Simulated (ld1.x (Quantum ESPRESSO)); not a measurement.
# A TM potential for Fe, from input to tests, part 2 of 2

Aim: build the potential from the settings below, then test how well it stands in for the atom: other configurations, scattering, ghost states and the plane-wave cutoff that it needs.

ld1.x (Quantum ESPRESSO) 7.5; PBEsol, scalar-relativistic. The steps go on from the part before.

### 3 Testing the new file in other configurations

Contents of Fe.test.in:

```
 &input
   title='Fe', zed=26., rel=1, dft='PBESOL', iswitch=2,
   config='[Ar] 3d6 4s2 4p0'
 /
 &test
   file_pseudo='Fe.UPF', nconf=8,
   configts(1)='3s2 3p6 3d6 4s2 4p0',
   configts(2)='3s2 3p6 3d6 4s1 4p0',
   configts(3)='3s2 3p6 3d6 4s0 4p0',
   configts(4)='3s2 3p6 3d5 4s0 4p0',
   configts(5)='3s2 3p6 3d4 4s0 4p0',
   configts(6)='3s2 3p5 3d6 4s2 4p0',
   configts(7)='3s2 3p6 3d7 4s0 4p0',
   configts(8)='3s1 3p6 3d6 4s2 4p0'
 /
```

Launch:

```
ld1.x < Fe.test.in > Fe.test.out
```

Fe.test.out, the pseudopotential blocks, each with the warnings that came before it:

```text
     Warning: convergence not achieved
     ---------------------- Testing the pseudopotential ----------------------

     Fe
     scalar relativistic calculation

     atomic number is 26.00   valence charge is 16.00
     dft =PBESOL   lsd =0 sic =0 latt =0  beta=0.20 tr2=1.0E-14
     mesh =1191 r(mesh) = 101.18024 xmin = -7.00 dx = 0.01250

     n l     nl             e AE (Ry)        e PS (Ry)    De AE-PS (Ry)
     1 0     3S   1( 2.00)       -6.89168       -6.89169        0.00000
     2 1     3P   1( 6.00)       -4.40434       -4.40435        0.00001
     3 2     3D   1( 6.00)       -0.55338       -0.55338        0.00000
     2 0     4S   1( 2.00)       -0.39031       -0.40555        0.01524  !
     3 1     4P   1( 0.00)       -0.09549       -0.08586       -0.00963  !

     eps = 6.0E-14  iter =201

     Etot =   -2542.526533 Ry,   -1271.263267 Ha,  -34592.835770 eV
     Etotps =  -245.288181 Ry,    -122.644091 Ha,   -3337.315720 eV

     Ekin =     119.221629 Ry,      59.610814 Ha,    1622.092896 eV
     Encl =    -591.843847 Ry,    -295.921924 Ha,   -8052.445765 eV
     Ehrt =     208.730278 Ry,     104.365139 Ha,    2839.920103 eV
     Ecxc =     -25.142271 Ry,     -12.571135 Ha,    -342.078022 eV
     Epseu=      43.746031 Ry,      21.873015 Ha,     595.195069 eV

     ---------------------- End of pseudopotential test ----------------------

     ---------------------- Testing the pseudopotential ----------------------

     Fe
     scalar relativistic calculation

     atomic number is 26.00   valence charge is 16.00
     dft =PBESOL   lsd =0 sic =0 latt =0  beta=0.20 tr2=1.0E-14
     mesh =1191 r(mesh) = 101.18024 xmin = -7.00 dx = 0.01250

     n l     nl             e AE (Ry)        e PS (Ry)    De AE-PS (Ry)
     1 0     3S   1( 2.00)       -7.51873       -7.54130        0.02257  !
     2 1     3P   1( 6.00)       -5.03237       -5.05369        0.02132  !
     3 2     3D   1( 6.00)       -1.17477       -1.19274        0.01796  !
     2 0     4S   1( 1.00)       -0.90596       -0.93619        0.03023  !
     3 1     4P   1( 0.00)       -0.53612       -0.52105       -0.01507  !

     eps = 7.1E-15  iter = 58

     Etot =   -2541.883795 Ry,   -1270.941898 Ha,  -34584.090871 eV
     Etotps =  -244.623340 Ry,    -122.311670 Ha,   -3328.270093 eV
     dEtot_ae =       0.642738 Ry
     dEtot_ps =       0.664841 Ry,   Delta E=      -0.022103 Ry

     Ekin =     119.735344 Ry,      59.867672 Ha,    1629.082352 eV
     Encl =    -581.407196 Ry,    -290.703598 Ha,   -7910.447890 eV
     Ehrt =     198.788800 Ry,      99.394400 Ha,    2704.659413 eV
     Ecxc =     -24.779401 Ry,     -12.389700 Ha,    -337.140925 eV
     Epseu=      43.039113 Ry,      21.519556 Ha,     585.576958 eV

     ---------------------- End of pseudopotential test ----------------------

     Warning: convergence not achieved
     Warning: n=1, l=0 expected 0 nodes, found 1
     ---------------------- Testing the pseudopotential ----------------------

     Fe
     scalar relativistic calculation

     atomic number is 26.00   valence charge is 16.00
     dft =PBESOL   lsd =0 sic =0 latt =0  beta=0.20 tr2=1.0E-14
     mesh =1191 r(mesh) = 101.18024 xmin = -7.00 dx = 0.01250

     n l     nl             e AE (Ry)        e PS (Ry)    De AE-PS (Ry)
     1 0     3S   1( 2.00)       -8.24446       -8.31395        0.06949  !
     2 1     3P   1( 6.00)       -5.75858       -5.82471        0.06612  !
     3 2     3D   1( 6.00)       -1.88776       -1.94269        0.05493  !
     2 0     4S   1( 0.00)       -1.46946       -1.52911        0.05964  !
     3 1     4P   1( 0.00)       -1.03466       -1.02008       -0.01458  !

     eps = 7.4E-14  iter =201

     Etot =   -2540.699320 Ry,   -1270.349660 Ha,  -34567.975261 eV
     Etotps =  -243.395583 Ry,    -121.697791 Ha,   -3311.565609 eV
     dEtot_ae =       1.827214 Ry
     dEtot_ps =       1.892598 Ry,   Delta E=      -0.065385 Ry

     Ekin =     120.303553 Ry,      60.151776 Ha,    1636.813222 eV
     Encl =    -568.788144 Ry,    -284.394072 Ha,   -7738.756940 eV
     Ehrt =     187.700296 Ry,      93.850148 Ha,    2553.792631 eV
     Ecxc =     -24.400613 Ry,     -12.200306 Ha,    -331.987250 eV
     Epseu=      41.789325 Ry,      20.894662 Ha,     568.572728 eV

     ---------------------- End of pseudopotential test ----------------------

     ---------------------- Testing the pseudopotential ----------------------

     Fe
     scalar relativistic calculation

     atomic number is 26.00   valence charge is 16.00
     dft =PBESOL   lsd =0 sic =0 latt =0  beta=0.20 tr2=1.0E-14
     mesh =1191 r(mesh) = 101.18024 xmin = -7.00 dx = 0.01250

     n l     nl             e AE (Ry)        e PS (Ry)    De AE-PS (Ry)
     1 0     3S   1( 2.00)       -9.61863       -9.71720        0.09856  !
     2 1     3P   1( 6.00)       -7.11442       -7.20787        0.09345  !
     3 2     3D   1( 5.00)       -3.17346       -3.24493        0.07148  !
     2 0     4S   1( 0.00)       -2.27969       -2.41734        0.13764  !
     3 1     4P   1( 0.00)       -1.75335       -1.72595       -0.02740  !

     eps = 7.0E-15  iter =104

     Etot =   -2538.186606 Ry,   -1269.093303 Ha,  -34533.788044 eV
     Etotps =  -240.818236 Ry,    -120.409118 Ha,   -3276.499020 eV
     dEtot_ae =       4.339928 Ry
     dEtot_ps =       4.469945 Ry,   Delta E=      -0.130017 Ry

     Ekin =     115.127285 Ry,      57.563642 Ha,    1566.386509 eV
     Encl =    -544.667004 Ry,    -272.333502 Ha,   -7410.572109 eV
     Ehrt =     169.041375 Ry,      84.520687 Ha,    2299.925069 eV
     Ecxc =     -23.111071 Ry,     -11.555535 Ha,    -314.442137 eV
     Epseu=      42.791179 Ry,      21.395589 Ha,     582.203649 eV

     ---------------------- End of pseudopotential test ----------------------

     ---------------------- Testing the pseudopotential ----------------------

     Fe
     scalar relativistic calculation

     atomic number is 26.00   valence charge is 16.00
     dft =PBESOL   lsd =0 sic =0 latt =0  beta=0.20 tr2=1.0E-14
     mesh =1191 r(mesh) = 101.18024 xmin = -7.00 dx = 0.01250

     n l     nl             e AE (Ry)        e PS (Ry)    De AE-PS (Ry)
     1 0     3S   1( 2.00)      -11.18304      -11.29613        0.11309  !
     2 1     3P   1( 6.00)       -8.65631       -8.76171        0.10540  !
     3 2     3D   1( 4.00)       -4.65504       -4.71912        0.06408  !
     2 0     4S   1( 0.00)       -3.19327       -3.48405        0.29079  !
     3 1     4P   1( 0.00)       -2.58439       -2.53909       -0.04530  !

     eps = 9.0E-15  iter = 85

     Etot =   -2534.287505 Ry,   -1267.143752 Ha,  -34480.738072 eV
     Etotps =  -236.848589 Ry,    -118.424295 Ha,   -3222.489224 eV
     dEtot_ae =       8.239029 Ry
     dEtot_ps =       8.439592 Ry,   Delta E=      -0.200563 Ry

     Ekin =     107.962884 Ry,      53.981442 Ha,    1468.909872 eV
     Encl =    -516.795582 Ry,    -258.397791 Ha,   -7031.362093 eV
     Ehrt =     149.459728 Ry,      74.729864 Ha,    2033.503189 eV
     Ecxc =     -21.587106 Ry,     -10.793553 Ha,    -293.707535 eV
     Epseu=      44.111486 Ry,      22.055743 Ha,     600.167344 eV

     ---------------------- End of pseudopotential test ----------------------

     ---------------------- Testing the pseudopotential ----------------------

     Fe
     scalar relativistic calculation

     atomic number is 26.00   valence charge is 16.00
     dft =PBESOL   lsd =0 sic =0 latt =0  beta=0.20 tr2=1.0E-14
     mesh =1191 r(mesh) = 101.18024 xmin = -7.00 dx = 0.01250

     n l     nl             e AE (Ry)        e PS (Ry)    De AE-PS (Ry)
     1 0     3S   1( 2.00)       -8.07725       -8.04463       -0.03262  !
     2 1     3P   1( 5.00)       -5.57404       -5.53730       -0.03674  !
     3 2     3D   1( 6.00)       -1.64488       -1.60556       -0.03932  !
     2 0     4S   1( 2.00)       -1.04346       -1.08109        0.03763  !
     3 1     4P   1( 0.00)       -0.62811       -0.59030       -0.03781  !

     eps = 8.3E-15  iter = 70

     Etot =   -2537.560710 Ry,   -1268.780355 Ha,  -34525.272295 eV
     Etotps =  -240.335415 Ry,    -120.167707 Ha,   -3269.929900 eV
     dEtot_ae =       4.965824 Ry
     dEtot_ps =       4.952766 Ry,   Delta E=       0.013057 Ry

     Ekin =     120.672850 Ry,      60.336425 Ha,    1641.837761 eV
     Encl =    -571.158211 Ry,    -285.579105 Ha,   -7771.003342 eV
     Ehrt =     192.186607 Ry,      96.093303 Ha,    2614.831997 eV
     Ecxc =     -23.995561 Ry,     -11.997781 Ha,    -326.476240 eV
     Epseu=      41.958901 Ry,      20.979450 Ha,     570.879925 eV

     ---------------------- End of pseudopotential test ----------------------

     ---------------------- Testing the pseudopotential ----------------------

     Fe
     scalar relativistic calculation

     atomic number is 26.00   valence charge is 16.00
     dft =PBESOL   lsd =0 sic =0 latt =0  beta=0.20 tr2=1.0E-14
     mesh =1191 r(mesh) = 101.18024 xmin = -7.00 dx = 0.01250

     n l     nl             e AE (Ry)        e PS (Ry)    De AE-PS (Ry)
     1 0     3S   1( 2.00)       -7.12003       -7.15816        0.03813  !
     2 1     3P   1( 6.00)       -4.64562       -4.68148        0.03586  !
     3 2     3D   1( 7.00)       -0.84291       -0.87308        0.03017  !
     2 0     4S   1( 0.00)       -0.78389       -0.80757        0.02368  !
     3 1     4P   1( 0.00)       -0.44991       -0.44369       -0.00622  !

     eps = 9.0E-15  iter = 97

     Etot =   -2542.041982 Ry,   -1271.020991 Ha,  -34586.243109 eV
     Etotps =  -244.780862 Ry,    -122.390431 Ha,   -3330.413288 eV
     dEtot_ae =       0.484552 Ry
     dEtot_ps =       0.507319 Ry,   Delta E=      -0.022768 Ry

     Ekin =     123.299630 Ry,      61.649815 Ha,    1677.576930 eV
     Encl =    -588.023562 Ry,    -294.011781 Ha,   -8000.468138 eV
     Ehrt =     204.108326 Ry,     102.054163 Ha,    2777.035245 eV
     Ecxc =     -25.365130 Ry,     -12.682565 Ha,    -345.110172 eV
     Epseu=      41.199874 Ry,      20.599937 Ha,     560.552847 eV

     ---------------------- End of pseudopotential test ----------------------

     ---------------------- Testing the pseudopotential ----------------------

     Fe
     scalar relativistic calculation

     atomic number is 26.00   valence charge is 16.00
     dft =PBESOL   lsd =0 sic =0 latt =0  beta=0.20 tr2=1.0E-14
     mesh =1191 r(mesh) = 101.18024 xmin = -7.00 dx = 0.01250

     n l     nl             e AE (Ry)        e PS (Ry)    De AE-PS (Ry)
     1 0     3S   1( 1.00)       -8.09598       -8.06889       -0.02709  !
     2 1     3P   1( 6.00)       -5.59155       -5.55776       -0.03379  !
     3 2     3D   1( 6.00)       -1.66116       -1.61698       -0.04418  !
     2 0     4S   1( 2.00)       -1.04371       -1.08393        0.04022  !
     3 1     4P   1( 0.00)       -0.62796       -0.58862       -0.03934  !

     eps = 5.0E-15  iter = 36

     Etot =   -2535.056796 Ry,   -1267.528398 Ha,  -34491.204816 eV
     Etotps =  -237.826133 Ry,    -118.913067 Ha,   -3235.789386 eV
     dEtot_ae =       7.469737 Ry
     dEtot_ps =       7.462048 Ry,   Delta E=       0.007689 Ry

     Ekin =     126.025152 Ry,      63.012576 Ha,    1714.659544 eV
     Encl =    -570.114074 Ry,    -285.057037 Ha,   -7756.797139 eV
     Ehrt =     191.958800 Ry,      95.979400 Ha,    2611.732520 eV
     Ecxc =     -23.981679 Ry,     -11.990840 Ha,    -326.287369 eV
     Epseu=      38.285669 Ry,      19.142834 Ha,     520.903059 eV

     ---------------------- End of pseudopotential test ----------------------
```

Excitation and ionisation energies from 3s2 3p6 3d6 4s2 4p0, with the error of the potential. A star marks tests that logged a warning.

| valence configuration | charge | ΔE all-electron (eV) | error AE − PS (meV) |
| --- | --- | --- | --- |
| 3s2 3p6 3d6 4s1 4p0 | +1 | 8.745 | -301 |
| 3s2 3p6 3d6 4s0 4p0 * | +2 | 24.861 | -890 |
| 3s2 3p6 3d5 4s0 4p0 | +3 | 59.048 | -1769 |
| 3s2 3p6 3d4 4s0 4p0 | +4 | 112.098 | -2729 |
| 3s2 3p5 3d6 4s2 4p0 | +1 | 67.563 | +178 |
| 3s2 3p6 3d7 4s0 4p0 | +1 | 6.593 | -310 |
| 3s1 3p6 3d6 4s2 4p0 | +1 | 101.631 | +105 |

### 4 Logarithmic derivatives

Taken from the files of the generation run. The phase is arctan(r·u′/u) with u = r·R, unwrapped, with energies in Ry. A pole is an energy at which the radial function vanishes at the test radius. The pseudo phase is shifted by a multiple of π to meet the all-electron one at the reference energy. Levels narrower than the energy grid can be missing from the poles. The last column is the largest difference on the grid between −1 and +1 Ry.

```tsv
channel	radius (bohr)	reference (Ry)	poles AE	poles PS	window around the reference with phases within 0.05 rad (Ry)	largest difference near zero (rad)
s	1.75	-6.89	-6.68	-6.68, 2.98	below -0.3	0.544
p	1.75	-4.40	-4.07	-4.07	below 0.2	0.083
d	1.75	-0.55	0.17	0.20	below 1.8	0.023
```

Phases (rad) along the scan:

```csv
E (Ry),s AE,s PS,d AE,d PS
-9.00,1.329,1.331,1.382,1.383
-8.52,1.307,1.310,1.376,1.378
-8.04,1.270,1.274,1.371,1.372
-7.56,1.174,1.179,1.364,1.366
-7.08,-0.117,-0.103,1.357,1.359
-6.60,-1.612,-1.611,1.349,1.352
-6.12,-1.716,-1.714,1.340,1.343
-5.64,-1.759,-1.755,1.330,1.333
-5.16,-1.787,-1.782,1.319,1.322
-4.68,-1.810,-1.805,1.305,1.309
-4.20,-1.833,-1.827,1.288,1.293
-3.72,-1.856,-1.849,1.268,1.274
-3.24,-1.882,-1.875,1.241,1.248
-2.76,-1.912,-1.904,1.204,1.213
-2.28,-1.948,-1.940,1.148,1.159
-1.80,-1.993,-1.986,1.050,1.063
-1.32,-2.052,-2.049,0.816,0.835
-0.84,-2.131,-2.140,-0.087,-0.073
-0.36,-2.243,-2.286,-1.246,-1.243
0.12,-2.412,-2.549,-1.554,-1.543
0.60,-2.675,-3.052,-1.682,-1.663
1.08,-3.064,-3.736,-1.763,-1.735
1.56,-3.514,-4.205,-1.831,-1.791
2.04,-3.881,-4.456,-1.899,-1.841
2.52,-4.125,-4.607,-1.978,-1.894
3.00,-4.282,-4.716,-2.082,-1.953
3.48,-4.388,-4.809,-2.233,-2.027
3.96,-4.463,-4.904,-2.474,-2.123
4.44,-4.519,-5.019,-2.870,-2.260
4.92,-4.562,-5.185,-3.397,-2.463
```

### 5 Cutoff and ghost test in a Bessel basis

This step uses the generator's waves and projectors in a separate script. Basis: spherical Bessel functions vanishing at 20 bohr, q² up to the cutoff; potential fixed at the reference.

All-electron valence levels (Ry): 3s -6.8917, 4s -0.3903, 3p -4.4043, 4p -0.0955, 3d -0.5534. The lowest levels of each channel (Ry) by cutoff; the last column sums, over occupied levels, occupation times the distance from the level at 400 Ry. A positive value at high cutoff is not a bound level.

| cutoff (Ry) | s #1 | s #2 | p #1 | p #2 | d #1 | f #1 | Σ f·Δε (mRy) |
| --- | --- | --- | --- | --- | --- | --- | --- |
| 8 | -6.1677 | -0.3035 | -1.4291 | -0.0108 | 0.0592 | 0.1116 | 23178.4 |
| 15 | -6.7757 | -0.3596 | -2.8691 | -0.0479 | 0.0587 | 0.1116 | 13208.1 |
| 21 | -6.8308 | -0.3739 | -3.5531 | -0.0635 | 0.0581 | 0.1116 | 8961.1 |
| 35 | -6.8457 | -0.3841 | -4.2693 | -0.0796 | 0.0439 | 0.1116 | 4528.5 |
| 50 | -6.8806 | -0.3949 | -4.3863 | -0.0840 | -0.3096 | 0.1116 | 1614.1 |
| 60 | -6.8872 | -0.3997 | -4.4004 | -0.0851 | -0.4490 | 0.1116 | 670.7 |
| 90 | -6.8890 | -0.4050 | -4.4039 | -0.0858 | -0.5507 | 0.1116 | 25.3 |
| 110 | -6.8907 | -0.4054 | -4.4041 | -0.0858 | -0.5531 | 0.1116 | 5.4 |
| 120 | -6.8912 | -0.4055 | -4.4042 | -0.0858 | -0.5531 | 0.1116 | 3.3 |
| 160 | -6.8916 | -0.4055 | -4.4043 | -0.0858 | -0.5532 | 0.1116 | 1.1 |
| 180 | -6.8916 | -0.4055 | -4.4043 | -0.0858 | -0.5533 | 0.1116 | 0.5 |
| 230 | -6.8917 | -0.4056 | -4.4043 | -0.0858 | -0.5534 | 0.1116 | 0.0 |
| 400 | -6.8917 | -0.4056 | -4.4043 | -0.0858 | -0.5534 | 0.1116 | 0.0 |

The sum stays within 10 mRy from 110 Ry and within 1 mRy from 180 Ry. The sum leaves out empty levels, which can need more. Ghost test: no level below the all-electron spectrum of its channel (s, p, d, f tested).

### 6 What came out

What follows sums up all 2 parts.

```
                                                quantity                               value
               cutoffs for 10 and 1 mRy, occupied levels                   110 Ry and 180 Ry
                                            bound ghosts                          none found
                       largest miss of a reference level                        207 meV (4s)
                            largest test error (AE − PS)  -2729 meV, for 3s2 3p6 3d4 4s0 4p0
largest phase difference near zero energy, channels read                           0.544 rad
```

What this shows: Already in the reference configuration the 4s level is off by 207 meV; it has no partial wave or projector of its own. The worst unpolarised test, 3s2 3p6 3d4 4s0 4p0, is off by 2729 meV on 112.1 eV; by total energies transferability rates as poor. That test lies far up in energy; among those under 40 eV, nearer to bonding, the largest error is 890 meV. The potential is hard: the looser tolerance needs 110 Ry. The Bessel-basis test finds no level below the valence levels. Of the channels read, s scatters worst near zero energy, by up to 0.54 rad. All of this concerns the isolated atom, not yet a solid.

Time and hardware: the calculation behind this took 4.3 s (wall time) on one thread of Intel Xeon Platinum 8375C. The machine was shared, so the time is rough.
